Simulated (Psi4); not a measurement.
# HF/3-21G run of AlBH2OF2 (SMILES O[B](F)[AlH][F])

What is the vertical singlet–triplet gap of AlBH2OF2 at HF/3-21G? 

The calculation is run with Psi4 1.11.

## (1) The structure to begin with

AlBH2OF2 has 7 atoms, charge 0, and is taken as a singlet. As SMILES, `O[B](F)[AlH][F]`. Geometry: relaxed at PBE0-D4/def2-TZVP. This is one conformer, not always the lowest.

Bond lengths: O1–B2 1.351 Å, B2–F3 1.331 Å, B2–Al4 2.153 Å, Al4–F5 1.661 Å, O1–H6 0.961 Å, Al4–H7 1.580 Å. Angles: O1–B2–F3 115.5°, O1–B2–Al4 122.4°, F3–B2–Al4 122.1°, B2–Al4–F5 111.0°, B2–O1–H6 113.4°, B2–Al4–H7 132.2°, F5–Al4–H7 116.8°.

## (2) Energy and forces at HF/3-21G

Input file albf2h2o.dat:

```
memory 2.2 GB

molecule {
  0 1
  O
  B 1 r2
  F 2 r3 1 a3
  Al 2 r4 3 a4 1 d4
  F 4 r5 2 a5 3 d5
  H 1 r6 2 a6 3 d6
  H 4 r7 5 a7 6 d7

  r2 = 1.350512
  r3 = 1.330589
  a3 = 115.49284
  r4 = 2.152635
  a4 = 122.09777
  d4 = -179.99289
  r5 = 1.660507
  a5 = 111.03628
  d5 = -179.84343
  r6 = 0.960501
  a6 = 113.4307
  d6 = -179.99672
  r7 = 1.580058
  a7 = 116.76961
  d7 = 179.90713
  symmetry c1
}

set globals {
  basis 3-21G
  reference rhf
  puream true
  e_convergence 1e-09
  d_convergence 1e-08
  scf_type pk
}

result, w = gradient('scf', return_wfn=True)
print_variables()
```

Run with:

```bash
psi4 albf2h2o.dat albf2h2o.out -n 1
```

albf2h2o.out:

```text
[...]
  Running in c1 symmetry.
[...]
  Nuclear repulsion =  190.104527916309877
[...]
  Multiplicity = 1
[...]
  Nalpha       = 23
  Nbeta        = 23
[...]
    Number of basis functions: 53
[...]
   @RHF iter   1:  -538.62862143794155   -1.40589e+00   9.63236e-03 DIIS/ADIIS
[...]
   @RHF iter  12:  -538.72694681729718   -5.68434e-13   2.29154e-09 DIIS
[...]
    Orbital Energies [Eh]
    ---------------------
    Doubly Occupied:
       1A    -58.090276     2A    -26.161488     3A    -26.099249
       4A    -20.491372     5A     -7.651979     6A     -4.899151
       7A     -3.203331     8A     -3.202261     9A     -3.201509
      10A     -1.592429    11A     -1.511399    12A     -1.389194
      13A     -0.792325    14A     -0.714099    15A     -0.663205
      16A     -0.655182    17A     -0.634632    18A     -0.609170
      19A     -0.590544    20A     -0.588856    21A     -0.534661
      22A     -0.506930    23A     -0.401207
[...]
  @RHF Final Energy:  -538.72694681729718
   => Energetics <=
    Nuclear Repulsion Energy =            190.1045279163098769
    One-Electron Energy =               -1129.2940495963646299
    Two-Electron Energy =                 400.4625748627576058
    Total Energy =                       -538.7269468172971756
[...]
 Multipole Moments:
 ------------------------------------------------------------------------------------
     Multipole            Electronic (a.u.)      Nuclear  (a.u.)        Total (a.u.)
 ------------------------------------------------------------------------------------
 L = 1.  Multiply by 2.5417464519 to convert [e a0] to [Debye]
 Dipole X            :         -0.0030999            0.0053096            0.0022098
 Dipole Y            :         -0.5785260            1.0456465            0.4671205
 Dipole Z            :          0.5050200           -0.3623810            0.1426390
 Magnitude           :                                                    0.4884182
[...]
  -Total Gradient:
     Atom            X                  Y                   Z
    ------   -----------------  -----------------  -----------------
       1       -0.000000917916    -0.007231899929     0.012780954868
       2       -0.000033830346    -0.010763348004    -0.011426708226
       3        0.000007357916     0.020084496770    -0.012484886999
       4        0.000031358351     0.003895882527     0.000413428124
       5       -0.000007180355    -0.004534440811     0.000575236487
       6        0.000012808358    -0.000700911363     0.012050320747
       7       -0.000009596008    -0.000749779192    -0.001908345004
[...]
```

Wall time 1.9 s (1 thread of Intel Xeon 6975P-C (Granite Rapids), shared host); peak memory 0.19 GiB.

## (3) The triplet

Input file albf2h2o.xyz:

```xyz
7
AlBF2H2O
O      0.462300    -0.166500     1.769000
B      0.511800    -0.675600     0.519100
F      1.170800    -1.824800     0.394500
Al    -0.411500     0.301600    -1.162100
F     -1.152700     1.713100    -0.697800
H     -0.019900     0.662300     1.825000
H     -0.499600    -0.078200    -2.693300
```

Input file run.py:

```python
import psi4

psi4.set_memory('2200 MB')
psi4.set_num_threads(1)
psi4.core.set_output_file('run.log', False)

with open('albf2h2o.xyz') as f:
    atoms = ''.join(f.readlines()[2:])
mol = psi4.geometry('0 3\n' + atoms + 'symmetry c1')

psi4.set_options({
    'basis': '3-21G',
    'reference': 'uhf',
    'puream': True,
    'e_convergence': 1e-09,
    'd_convergence': 1e-08,
    'scf_type': 'pk',
    'maxiter': 100,
})

E, wfn = psi4.gradient("hf", return_wfn=True)
psi4.oeprop(wfn, "MAYER_INDICES", "WIBERG_LOWDIN_INDICES", "MULLIKEN_CHARGES", title="HF")
print('gradient / Eh bohr^-1')
print(E.np.round(6))
print(f'energy = {wfn.energy():.10f} Eh')
```

Run with:

```bash
python run.py
```

run.log:

```text
[...]
  Running in c1 symmetry.
[...]
  Nuclear repulsion =  190.104529715395870
[...]
  Multiplicity = 3
[...]
  Nalpha       = 24
  Nbeta        = 22
[...]
    Number of basis functions: 53
[...]
   @UHF iter   1:  -538.46085951209568   -1.23813e+00   9.56006e-03 ADIIS/DIIS
[...]
   @UHF iter  18:  -538.57042807860057   -1.36424e-12   4.01759e-09 DIIS
[...]
   @S^2 Observed:                2.004273669E+00
[...]
    Orbital Energies [Eh]
    ---------------------
    Alpha Occupied:
       1A    -58.112075     2A    -26.215316     3A    -26.100924
       4A    -20.544757     5A     -7.739827     6A     -4.922261
       7A     -3.229293     8A     -3.229272     9A     -3.223538
      10A     -1.646126    11A     -1.515641    12A     -1.446497
      13A     -0.845052    14A     -0.783021    15A     -0.727077
      16A     -0.716300    17A     -0.664531    18A     -0.643791
      19A     -0.608558    20A     -0.601610    21A     -0.600918
      22A     -0.554175    23A     -0.479369    24A     -0.232910
    Alpha Virtual:
      25A      0.098068    26A      0.108019    27A      0.119196
[...]
  @UHF Final Energy:  -538.57042807860057
   => Energetics <=
    Nuclear Repulsion Energy =            190.1045297153958700
    One-Electron Energy =               -1127.8064921073644200
    Two-Electron Energy =                 399.1315343133680358
    Total Energy =                       -538.5704280786005711
  UHF NO Occupations:
  HONO-2 :   22  A 1.9992475
  HONO-1 :   23  A 1.0000000
[...]
 Multipole Moments:
 ------------------------------------------------------------------------------------
     Multipole            Electronic (a.u.)      Nuclear  (a.u.)        Total (a.u.)
 ------------------------------------------------------------------------------------
 L = 1.  Multiply by 2.5417464519 to convert [e a0] to [Debye]
 Dipole X            :          0.6175548           -0.5732381            0.0443166
 Dipole Y            :         -0.9602876            0.9464908           -0.0137968
 Dipole Z            :          0.2033384           -0.0166682            0.1866701
 Magnitude           :                                                    0.1923540
[...]
  -Total Gradient:
     Atom            X                  Y                   Z
    ------   -----------------  -----------------  -----------------
       1        0.018068664684    -0.029059274477     0.003822616702
       2       -0.023446600834     0.033013183596    -0.018454949918
       3       -0.002187780166     0.012157844822     0.024718842232
       4        0.011097301948    -0.009603525887     0.026207232805
       5        0.000438032832    -0.005011649305    -0.012433165276
       6        0.002430090093    -0.010717784868    -0.019454404638
       7       -0.006399708559     0.009221206120    -0.004406171907
[...]
  Mulliken Charges: (a.u.)
   Center  Symbol    Alpha    Beta     Spin     Total
       1     O     4.40764  4.25658  0.15105 -0.66422
       2     B     2.67015  1.82807  0.84209  0.50178
       3     F     4.71555  4.63675  0.07880 -0.35229
       4    AL     6.51903  5.72358  0.79545  0.75739
       5     F     4.79706  4.74019  0.05687 -0.53725
       6     H     0.27147  0.28380 -0.01233  0.44473
       7     H     0.61910  0.53103  0.08807 -0.15014
   Total alpha = 24.00000, Total beta = 22.00000, Total charge =  0.00000
  Mayer Bond Indices:
[...]
```

Standard output:

```text
gradient / Eh bohr^-1
[[ 0.018069 -0.029059  0.003823]
 [-0.023447  0.033013 -0.018455]
 [-0.002188  0.012158  0.024719]
 [ 0.011097 -0.009604  0.026207]
 [ 0.000438 -0.005012 -0.012433]
 [ 0.00243  -0.010718 -0.019454]
 [-0.0064    0.009221 -0.004406]]
energy = -538.5704280786 Eh
```

It took 2 s on 1 thread of Intel Xeon 6975P-C (Granite Rapids), shared host; peak memory 0.19 GiB.

## (4) Results

Level: HF/3-21G.

| quantity | value |
| --- | --- |
| singlet: total energy | -538.72695 Eh |
| singlet: dipole moment | 1.24 D |
| singlet: HOMO energy | -10.92 eV |
| singlet: LUMO energy | 0.75 eV |
| singlet: HOMO–LUMO gap | 11.66 eV |
| singlet: largest force on an atom | 1.216 eV/Å |
| triplet: total energy | -538.57043 Eh |
| triplet: dipole moment | 0.49 D |
| triplet: HOMO energy (highest over α and β) | -6.34 eV |
| triplet: LUMO energy (lowest over α and β) | -2.63 eV |
| triplet: ⟨S²⟩ | 2.004 |
| triplet: largest force on an atom | 2.288 eV/Å |
| vertical energy of the triplet above the singlet | 4.259 eV |

At this shape the triplet lies 4.26 eV (411 kJ/mol) above the singlet. The largest force (singlet) is 1.22 eV/Å: the shape isn't a stationary point for this species at this level. Mulliken charges (triplet) run from -0.66 on O1 to +0.76 on Al4; they depend strongly on the basis.
